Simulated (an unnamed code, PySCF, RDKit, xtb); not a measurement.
**C3H6F2O2S: ranking a sample of isomers**

A sample of isomers of C3H6F2O2S is drawn. Aim: find which of them has the lowest free energy at 298.15 K, then its properties. The sample is small against all isomers, and the most stable one of this formula need not be in it.

Plan: many cheap relaxations first (GFN2-xTB), then density-functional screening, relaxation at B3LYP-D3(BJ)/def2-SVP, vibrations (at GFN2-xTB) and a final energy. The numbers are computed, not measured.

### Step 1. Drawing up candidates

Isomers were taken from a list of plausible structures; this is a sample, not all of them. That gives 11 candidates.

```csv
label,SMILES,spin
c032,O=[SH](=O)CCC(F)F,singlet
c264,CC(F)(F)S(C)(=O)=O,singlet
c325,CO[S@](=O)C(C)(F)F,singlet
c449,C[C@H](F)S(=O)(=O)CF,singlet
c486,COC(F)(F)[S@](C)=O,singlet
c645,CCS(=O)(=O)C(F)F,singlet
c816,CS(=O)(=O)[C@H](F)CF,singlet
c878,O=[S@](CF)COCF,singlet
c889,C[S@](=O)COC(F)F,singlet
c952,CS(=O)(=O)CC(F)F,singlet
c978,O=S(=O)(CF)CCF,singlet
```

Candidates are built by distance geometry, with a force field where one applies, in up to four conformers (letters a to d).

### Step 2. Cheap relaxation of all starts

All 41 starts are relaxed the same way. One of them, c645b (taken from a list of plausible isomers, embedded by distance geometry and MMFF94), in full:

start.xyz

```xyz
14
c645b
C     -1.536543    -1.083314     0.384580
C     -0.922105     0.225907     0.273478
C      0.575270    -0.510046    -2.049733
F     -0.435799     0.095651    -2.729508
F      0.230354    -1.806842    -1.978471
O      1.209191     1.577972    -0.500224
O      1.537906    -0.764030     0.463370
S      0.782445     0.184245    -0.345543
H     -1.694068    -1.611664    -0.570737
H     -2.552742    -1.033577     0.938412
H     -0.944096    -1.791473     1.010819
H     -1.489789     0.874555    -0.384160
H     -0.830408     0.749104     1.264068
H      1.518035    -0.351353    -2.542825
```

Started as:

```sh
xtb start.xyz --gfn 2 --opt
```

Log, shortened:

```text
* xtb version 6.7.1
[...]
          :  # basis functions                  44          :
[...]
          :  # electrons                        50          :
[...]
          :  Hamiltonian                  GFN2-xTB          :
[...]
          :  net charge                          0          :
          :  unpaired electrons                  0          :
[...]
   *** convergence criteria satisfied after 11 iterations ***
[...]
   *** GEOMETRY OPTIMIZATION CONVERGED AFTER 11 ITERATIONS ***
[...]
   *** convergence criteria satisfied after 3 iterations ***
[...]
         ::                     SUMMARY                     ::
         :::::::::::::::::::::::::::::::::::::::::::::::::::::
         :: total energy             -30.293637904365 Eh    ::
         :: gradient norm              0.000339508807 Eh/a0 ::
         :: HOMO-LUMO gap              6.961770581970 eV    ::
         ::.................................................::
         :: SCC energy               -30.491233963749 Eh    ::
         :: -> isotropic ES            0.080274618428 Eh    ::
         :: -> anisotropic ES         -0.001532702916 Eh    ::
         :: -> anisotropic XC         -0.008722385882 Eh    ::
         :: -> dispersion             -0.010500413398 Eh    ::
         :: repulsion energy           0.197596059384 Eh    ::
         :: add. restraining           0.000000000000 Eh    ::
         :: total charge              -0.000000000000 e     ::
         :::::::::::::::::::::::::::::::::::::::::::::::::::::
[...]
        25        2.0000           -0.4398899             -11.9700 (HOMO)
        26                         -0.1840496              -5.0082 (LUMO)
[...]
          | TOTAL ENERGY              -30.293637904365 Eh   |
          | GRADIENT NORM               0.000339508807 Eh/α |
          | HOMO-LUMO GAP               6.961770581970 eV   |
           -------------------------------------------------
[...]
```

### Step 3. The minima found

41 of the 41 relaxations converged; 2 ended on a minimum already found. 39 distinct structures remain, the lowest 22 here:

| label | start | SMILES after | spin | energy (kcal/mol) |
| --- | --- | --- | --- | --- |
| c325b | drawn | CO[S@](=O)C(C)(F)F | singlet | 0.0 |
| c325a | drawn | CO[S@](=O)C(C)(F)F | singlet | 0.0 |
| c325c | drawn | CO[S@](=O)C(C)(F)F | singlet | 1.2 |
| c264a | drawn | CC(F)(F)S(C)(=O)=O | singlet | 9.5 |
| c486d | drawn | COC(F)(F)[S@](C)=O | singlet | 9.6 |
| c486b | drawn | COC(F)(F)[S@](C)=O | singlet | 9.9 |
| c889a | drawn | C[S@](=O)COC(F)F | singlet | 9.9 |
| c486a | drawn | COC(F)(F)[S@](C)=O | singlet | 10.3 |
| c952a | drawn | CS(=O)(=O)CC(F)F | singlet | 10.5 |
| c889d | drawn | C[S@](=O)COC(F)F | singlet | 11.4 |
| c486c | drawn | COC(F)(F)[S@](C)=O | singlet | 11.6 |
| c264b | drawn | CC(F)(F)S(C)(=O)=O | singlet | 12.3 |
| c952c | drawn | CS(=O)(=O)CC(F)F | singlet | 12.6 |
| c889b | drawn | C[S@](=O)COC(F)F | singlet | 12.8 |
| c952b | drawn | CS(=O)(=O)CC(F)F | singlet | 12.9 |
| c889c | drawn | C[S@](=O)COC(F)F | singlet | 13.2 |
| c645b | drawn | CCS(=O)(=O)C(F)F | singlet | 15.9 |
| c645a | drawn | CCS(=O)(=O)C(F)F | singlet | 16.0 |
| c952d | drawn | CS(=O)(=O)CC(F)F | singlet | 16.3 |
| c816b | drawn | CS(=O)(=O)[C@H](F)CF | singlet | 17.1 |
| c816a | drawn | CS(=O)(=O)[C@H](F)CF | singlet | 17.3 |
| c645d | drawn | CCS(=O)(=O)C(F)F | singlet | 17.7 |

### Step 4. Single points on the low minima

A choice of the minima (the low ones first, few conformers of a pattern, up to a cap) and the lowest that fell apart get a single point at r2SCAN-D4/def2-SVP on the tight-binding geometry, and one at HF/STO-3G for comparison. The lowest singlets are also tried as triplets at the same geometry (label ending in t). Within 30 kcal/mol but not screened, among others: c325c, c486a, c486c, c889b, c952b, c889c, c952d, c645d, c032a, c878d and 13 more. The first, c325b:

input.yaml

```yaml
crystal:
  periodic: [false, false, false]
  atoms:
    - {symbol: C, position_ang: [-0.000256, 0.152935, 1.206111]}
    - {symbol: C, position_ang: [-2.321145, -1.231590, -0.942135]}
    - {symbol: C, position_ang: [-2.217087, -1.459090, -2.424904]}
    - {symbol: F, position_ang: [-2.375610, 0.087508, -0.629853]}
    - {symbol: F, position_ang: [-3.442030, -1.789191, -0.404815]}
    - {symbol: O, position_ang: [-0.777738, -1.020672, 1.287520]}
    - {symbol: O, position_ang: [0.279461, -1.723166, -0.872723]}
    - {symbol: S, position_ang: [-0.828358, -2.035381, 0.004408]}
    - {symbol: H, position_ang: [-0.647104, 1.017558, 1.051072]}
    - {symbol: H, position_ang: [0.544642, 0.255051, 2.143381]}
    - {symbol: H, position_ang: [0.708030, 0.069620, 0.376035]}
    - {symbol: H, position_ang: [-2.374557, -2.513995, -2.632103]}
    - {symbol: H, position_ang: [-1.218287, -1.173952, -2.748290]}
    - {symbol: H, position_ang: [-2.958326, -0.866781, -2.958510]}
basis:
  gaussian:
    orbitals: def2-SVP
hamiltonian:
  xc: {name: r2SCAN}
  dispersion: d4
scf:
  lower_state_search: off
```

Started as:

```sh
dft run input.yaml --threads 4 --pin off --max-ram 7830MiB --events-out events.jsonl --progress --plain --runs-dir runs
```

Log, shortened:

```text
Warning: RAYON_NUM_THREADS=4 ignored (pool sized by the plan → 4); use --threads N
Functional definition: r2SCAN
  name "r2SCAN"
[...]
1609 factors; their error is unknown
[...]
mean field -23550.14348272 eV, -865.4518101293 hartree, gradient 6.6e-6 eV, S^2 0.000000; 0 other end points of the search recorded, 0 dependent functions left out
reference -23550.14349170 eV, -865.4518104594 hartree; 37, 37 occupied and 109, 109 virtual orbitals, 1609 factors
Total energy: -23550.23347290 eV, -865.4551172075 hartree
Checks for a lower state left out: stability, starts, cluster_reference, orbital_swaps, neighbouring_geometries, increment
```

It took 1.7 s on 4 threads of Arm Neoverse V2, shared host; peak memory 0.18 GiB.

Relative energies in kcal/mol, each column from its lowest structure that stays in one piece:

| label | SMILES | spin | GFN2-xTB | HF/STO-3G | r2SCAN-D4/def2-SVP |
| --- | --- | --- | --- | --- | --- |
| c889a | C[S@](=O)COC(F)F | singlet | 9.9 | 0.0 | 0.0 |
| c264a | CC(F)(F)S(C)(=O)=O | singlet | 9.5 | 137.8 | 0.6 |
| c889d | C[S@](=O)COC(F)F | singlet | 11.4 | 2.4 | 1.9 |
| c952a | CS(=O)(=O)CC(F)F | singlet | 10.5 | 140.3 | 2.6 |
| c486b | COC(F)(F)[S@](C)=O | singlet | 9.9 | 0.9 | 2.7 |
| c486d | COC(F)(F)[S@](C)=O | singlet | 9.6 | 1.5 | 2.9 |
| c325a | CO[S@](=O)C(C)(F)F | singlet | 0.0 | 9.7 | 3.0 |
| c264b | CC(F)(F)S(C)(=O)=O | singlet | 12.3 | 138.1 | 4.1 |
| c325b | CO[S@](=O)C(C)(F)F | singlet | 0.0 | 10.3 | 4.5 |
| c952c | CS(=O)(=O)CC(F)F | singlet | 12.6 | 143.1 | 5.5 |
| c645a | CCS(=O)(=O)C(F)F | singlet | 16.0 | 143.9 | 10.6 |
| c645b | CCS(=O)(=O)C(F)F | singlet | 15.9 | 143.7 | 10.7 |
| c816b | CS(=O)(=O)[C@H](F)CF | singlet | 17.1 | 149.9 | 15.9 |
| c816a | CS(=O)(=O)[C@H](F)CF | singlet | 17.3 | 150.3 | 17.0 |
| c449a | C[C@H](F)S(=O)(=O)CF | singlet | 17.8 | 150.1 | 18.1 |
| c449b | C[C@H](F)S(=O)(=O)CF | singlet | 18.1 | 150.1 | 19.3 |
| c889at | C[S@](=O)COC(F)F | triplet | – | – | 112.6 |
| c264at | CC(F)(F)S(C)(=O)=O | triplet | – | – | 156.6 |

Measured from c889a, GFN2-xTB misplaces c325b by 14 kcal/mol against r2SCAN-D4/def2-SVP, so minima dropped on its energies alone could hide the lowest isomer.

### Step 5. Relaxing the best candidates

6 candidates are relaxed at B3LYP-D3(BJ)/def2-SVP (chosen among the lowest in one piece, one conformer a pattern). The first, c889a:

input.yaml

```yaml
crystal:
  periodic: [false, false, false]
  atoms:
    - symbol: C
      position_ang: [-1.450523, 0.169202, -1.074558]
    - symbol: C
      position_ang: [1.243053, -0.077893, -1.490764]
    - symbol: C
      position_ang: [1.176364, -0.623390, -3.766538]
    - symbol: F
      position_ang: [0.574984, -1.491735, -4.585991]
    - symbol: F
      position_ang: [2.513266, -0.750682, -3.985239]
    - symbol: O
      position_ang: [-0.174484, 1.850673, -2.674875]
    - symbol: O
      position_ang: [0.868573, -0.990257, -2.489883]
    - symbol: S
      position_ang: [-0.030331, 1.308812, -1.322922]
    - symbol: H
      position_ang: [-1.420252, -0.619096, -1.818808]
    - symbol: H
      position_ang: [-1.384750, -0.237193, -0.072494]
    - symbol: H
      position_ang: [-2.357094, 0.754252, -1.185455]
    - symbol: H
      position_ang: [2.211770, 0.383109, -1.697705]
    - symbol: H
      position_ang: [1.270800, -0.626421, -0.551378]
    - symbol: H
      position_ang: [0.886298, 0.402326, -4.043544]
basis:
  gaussian:
    orbitals: def2-SVP
hamiltonian:
  xc: {name: B3LYP}
  dispersion: d3bj
scf:
  lower_state_search: off
relax:
  f_tol: 0.006
```

Started as:

```sh
dft run input.yaml --threads 4 --pin off --max-ram 7830MiB --events-out events.jsonl --progress --plain --runs-dir runs
```

Log, shortened:

```text
Warning: RAYON_NUM_THREADS=4 ignored (pool sized by the plan → 4); use --threads N
[...]
Functional definition: B3LYP
  name "B3LYP"
[...]
1564 factors; integrals over basis functions are off by at most 3.0e-4 eV
[...]
mean field -23557.47392419 eV, -865.7211988848 hartree, gradient 4.4e-6 eV, S^2 0.000000; 0 other end points of the search recorded, 0 dependent functions left out
[...]
Atom 10 at    -2.341182     0.828734    -1.142119 Å, force     0.001339     0.000581     0.000429 eV/Å
Atom 11 at     2.190873     0.421092    -1.714210 Å, force    -0.001329    -0.000092    -0.000927 eV/Å
Atom 12 at     1.320966    -0.626318    -0.535299 Å, force    -0.000182    -0.001069    -0.000216 eV/Å
Atom 13 at     0.829366     0.374161    -4.027345 Å, force     0.001865    -0.003152    -0.000278 eV/Å
Dipole moment:    -0.094884    -0.103770     0.796558 e Å
Checks for a lower state left out: stability, starts, cluster_reference, orbital_swaps, neighbouring_geometries, increment
```

It took 19 s on 4 threads of Arm Neoverse V2, shared host; peak memory 0.37 GiB.

Energy change by step (eV): 0.0000, -0.0912, -0.1189, -0.1173, -0.1218, -0.1220, -0.1221, -0.1222, -0.1222, -0.1222.

After the run. Bond lengths: C3–F4 1.336 Å, C3–F5 1.357 Å, C2–O7 1.396 Å, C3–O7 1.386 Å, C1–S8 1.830 Å, C2–S8 1.871 Å, O6–S8 1.516 Å, C1–H9 1.098 Å, C1–H10 1.100 Å, C1–H11 1.098 Å, C2–H12 1.102 Å, C2–H13 1.100 Å, C3–H14 1.100 Å. Some angles: F4–C3–F5 108.2°, F4–C3–O7 106.1°, F5–C3–O7 109.3°, C2–O7–C3 115.9°, O7–C2–S8 112.7°, C1–S8–C2 96.0°, C1–S8–O6 106.1°, C2–S8–O6 105.4°, F4–C3–H14 111.2°, F5–C3–H14 109.4°.

### Step 6. After refinement

| label | spin | r2SCAN-D4/def2-SVP (kcal/mol) | B3LYP-D3(BJ)/def2-SVP, relaxed (kcal/mol) | time |
| --- | --- | --- | --- | --- |
| c889a | singlet | 0.0 | 0.0 | 19 s |
| c325a | singlet | 3.0 | 4.5 | 21 s |
| c486b | singlet | 2.7 | 4.6 | 20 s |
| c952a | singlet | 2.6 | 6.2 | 21 s |
| c264a | singlet | 0.6 | 6.3 | 14 s |
| c645a | singlet | 10.6 | 14.7 | 15 s |

c889a: Bond lengths: C3–F4 1.336 Å, C3–F5 1.357 Å, C2–O7 1.396 Å, C3–O7 1.386 Å, C1–S8 1.830 Å, C2–S8 1.871 Å, O6–S8 1.516 Å, C1–H9 1.098 Å, C1–H10 1.100 Å, C1–H11 1.098 Å, C2–H12 1.102 Å, C2–H13 1.100 Å, C3–H14 1.100 Å. Some angles: F4–C3–F5 108.2°, F4–C3–O7 106.1°, F5–C3–O7 109.3°, C2–O7–C3 115.9°, O7–C2–S8 112.7°, C1–S8–C2 96.0°, C1–S8–O6 106.1°, C2–S8–O6 105.4°, F4–C3–H14 111.2°, F5–C3–H14 109.4°.

c325a: Bond lengths: C2–C3 1.498 Å, C2–F4 1.349 Å, C2–F5 1.356 Å, C1–O6 1.425 Å, C2–S8 1.902 Å, O6–S8 1.691 Å, O7–S8 1.488 Å, C1–H9 1.105 Å, C1–H10 1.102 Å, C1–H11 1.098 Å, C3–H12 1.097 Å, C3–H13 1.100 Å, C3–H14 1.098 Å. Some angles: C3–C2–F4 113.3°, C3–C2–F5 111.7°, C3–C2–S8 112.0°, F4–C2–F5 107.7°, F4–C2–S8 107.8°, F5–C2–S8 103.7°, C1–O6–S8 114.0°, C2–S8–O6 90.0°, C2–S8–O7 104.5°, O6–S8–O7 109.7°.

c486b: Bond lengths: C2–F4 1.367 Å, C2–F5 1.354 Å, C1–O6 1.434 Å, C2–O6 1.334 Å, C2–S8 1.899 Å, C3–S8 1.834 Å, O7–S8 1.501 Å, C1–H9 1.101 Å, C1–H10 1.100 Å, C1–H11 1.096 Å, C3–H12 1.098 Å, C3–H13 1.098 Å, C3–H14 1.098 Å. Some angles: F4–C2–F5 106.0°, F4–C2–O6 112.5°, F4–C2–S8 108.6°, F5–C2–O6 112.4°, F5–C2–S8 111.0°, O6–C2–S8 106.5°, C1–O6–C2 116.9°, C2–S8–C3 93.9°, C2–S8–O7 106.0°, C3–S8–O7 106.5°.

c952a: Bond lengths: C2–C3 1.513 Å, C3–F4 1.366 Å, C3–F5 1.356 Å, C1–S8 1.799 Å, C2–S8 1.822 Å, O6–S8 1.470 Å, O7–S8 1.465 Å, C1–H9 1.097 Å, C1–H10 1.099 Å, C1–H11 1.096 Å, C2–H12 1.100 Å, C2–H13 1.100 Å, C3–H14 1.102 Å. Some angles: C2–C3–F4 109.8°, C2–C3–F5 109.3°, F4–C3–F5 107.6°, C3–C2–S8 113.3°, C1–S8–C2 105.2°, C1–S8–O6 108.1°, C1–S8–O7 108.1°, C2–S8–O6 106.3°, C2–S8–O7 106.7°, O6–S8–O7 121.3°.

### Step 7. Vibrations and thermal terms

The lowest few in one piece go on as finalists (c645a drops out). In this search the thermal terms come from GFN2-xTB at its own nearest minimum. The first, c889a:

start.xyz

```xyz
14
c889a
C     -1.462274     0.174955    -1.069429
C      1.242258    -0.095758    -1.495813
C      1.186119    -0.639205    -3.789313
F      0.609799    -1.551837    -4.576242
F      2.528405    -0.701194    -3.981171
O     -0.168654     1.879178    -2.684073
O      0.892398    -1.013386    -2.487942
S     -0.017337     1.273588    -1.302043
H     -1.465850    -0.570180    -1.875932
H     -1.417214    -0.302123    -0.079223
H     -2.341182     0.828734    -1.142119
H      2.190873     0.421092    -1.714210
H      1.320966    -0.626318    -0.535299
H      0.829366     0.374161    -4.027345
```

Started as:

```sh
xtb start.xyz --gfn 2 --ohess tight
```

Log, shortened:

```text
[...]
         ::                     SUMMARY                     ::
         :::::::::::::::::::::::::::::::::::::::::::::::::::::
         :: total energy             -30.303189582060 Eh    ::
         :: gradient norm              0.000156571002 Eh/a0 ::
         :: HOMO-LUMO gap              4.758687621407 eV    ::
         ::.................................................::
         :: SCC energy               -30.471744454551 Eh    ::
         :: -> isotropic ES            0.084142899601 Eh    ::
         :: -> anisotropic ES         -0.000815993379 Eh    ::
         :: -> anisotropic XC         -0.010693821729 Eh    ::
         :: -> dispersion             -0.009832186766 Eh    ::
         :: repulsion energy           0.168554872490 Eh    ::
         :: add. restraining           0.000000000000 Eh    ::
         :: total charge              -0.000000000000 e     ::
         :::::::::::::::::::::::::::::::::::::::::::::::::::::
[...]
          | TOTAL ENERGY              -30.303189582060 Eh   |
          | TOTAL ENTHALPY            -30.198815197798 Eh   |
          | TOTAL FREE ENERGY         -30.244263112610 Eh   |
          | GRADIENT NORM               0.000156573409 Eh/α |
[...]
```

### Step 8. Zero-point energy and free-energy terms

As xtb prints them, at 298.15 K, with its own treatment of low modes:

```
label              SMILES     spin  lowest mode (cm⁻¹)  zero-point (kcal/mol)  G − E (kcal/mol)
c889a    C[S@](=O)COC(F)F  singlet                  42                   59.0              37.0
c325a  CO[S@](=O)C(C)(F)F  singlet                  40                   58.4              36.0
c486b  COC(F)(F)[S@](C)=O  singlet                  47                   58.3              36.1
c952a    CS(=O)(=O)CC(F)F  singlet                  49                   59.1              37.4
c264a  CC(F)(F)S(C)(=O)=O  singlet                  47                   58.5              36.6
```

### Step 9. Last filter: a higher level

Single points at CCSD(T)/def2-SVP + MP2/def2-TZVPP - MP2/def2-SVP on the refined geometries decide the order.

c889a, CCSD(T)/def2-SVP:

input.yaml

```yaml
crystal:
  periodic: [false, false, false]
  atoms:
    - {symbol: C, position_ang: [-1.462274, 0.174955, -1.069429]}
    - {symbol: C, position_ang: [1.242258, -0.095758, -1.495813]}
    - {symbol: C, position_ang: [1.186119, -0.639205, -3.789313]}
    - {symbol: F, position_ang: [0.609799, -1.551837, -4.576242]}
    - {symbol: F, position_ang: [2.528405, -0.701194, -3.981171]}
    - {symbol: O, position_ang: [-0.168654, 1.879178, -2.684073]}
    - {symbol: O, position_ang: [0.892398, -1.013386, -2.487942]}
    - {symbol: S, position_ang: [-0.017337, 1.273588, -1.302043]}
    - {symbol: H, position_ang: [-1.465850, -0.570180, -1.875932]}
    - {symbol: H, position_ang: [-1.417214, -0.302123, -0.079223]}
    - {symbol: H, position_ang: [-2.341182, 0.828734, -1.142119]}
    - {symbol: H, position_ang: [2.190873, 0.421092, -1.714210]}
    - {symbol: H, position_ang: [1.320966, -0.626318, -0.535299]}
    - {symbol: H, position_ang: [0.829366, 0.374161, -4.027345]}
basis:
  gaussian:
    orbitals: def2-SVP
correlation:
  method: ccsd_t
  frozen_orbitals: {S: 5, H: 0, C: 1, F: 1, O: 1}
```

Started as:

```sh
dft run input.yaml --threads 4 --pin off --max-ram 7830MiB --events-out events.jsonl --progress --plain --runs-dir runs
```

Log, shortened:

```text
Warning: RAYON_NUM_THREADS=4 ignored (pool sized by the plan → 4); use --threads N
Functional definition: HF
  name "HF"
[...]
1423 factors; integrals over basis functions are off by at most 1.5e-3 eV
[...]
mean field -23474.13622576 eV, -862.6585949557 hartree, gradient 1.5e-6 eV, S^2 0.000000; 0 other end points of the search recorded, 0 dependent functions left out
12 core orbitals not correlated: weight in the atoms' cores, before any rotation towards them, 1.000 or more for the frozen orbitals, at most 0.000 for the correlated occupied ones
reference -23474.13622576 eV, -862.6585949557 hartree; 25, 25 occupied and 109, 109 virtual orbitals, 1423 factors
second order -35.00318359 eV of doubles, -0.00000000 eV of singles
cycle   1  -35.32295701 eV  change   -3.2e-1 eV  update   1.5e-1
[...]
cycle  10  -36.42661152 eV  change   -4.4e-5 eV  update   2.9e-5
perturbative correction -0.99901556 eV, -0.0367131447 hartree
Total energy: -23511.56185284 eV, -864.0339613830 hartree
```

Wall time 35 s (4 threads of Arm Neoverse V2, shared host); peak memory 1.4 GiB.

### Step 10. c889a at MP2/def2-TZVPP

input.yaml: that of step 9 with these lines changed.

```diff
@@ -19,5 +19,5 @@
   gaussian:
-    orbitals: def2-SVP
+    orbitals: def2-TZVPP
 correlation:
-  method: ccsd_t
+  method: mp2
   frozen_orbitals: {S: 5, H: 0, C: 1, F: 1, O: 1}
```

Started as:

```sh
dft run input.yaml --threads 4 --pin off --max-ram 7830MiB --events-out events.jsonl --progress --plain --runs-dir runs
```

Log, shortened:

```text
Warning: RAYON_NUM_THREADS=4 ignored (pool sized by the plan → 4); use --threads N
[... 2 set-up lines as earlier in the session ...]
[...]
2125 factors; integrals over basis functions are off by at most 1.1e-3 eV
[...]
mean field -23494.11013609 eV, -863.3926226215 hartree, gradient 2.5e-6 eV, S^2 0.000000; 0 other end points of the search recorded, 0 dependent functions left out
12 core orbitals not correlated: weight in the atoms' cores, before any rotation towards them, 1.000 or more for the frozen orbitals, at most 0.000 for the correlated occupied ones
reference -23494.11013609 eV, -863.3926226215 hartree; 25, 25 occupied and 306, 306 virtual orbitals, 2125 factors
second order -45.15392140 eV of doubles, -0.00000000 eV of singles
Total energy: -23539.26405749 eV, -865.0519986265 hartree
```

Wall time 7.8 s (4 threads of Arm Neoverse V2, shared host); peak memory 1.2 GiB.

(Part 1 of 2 ends here.)
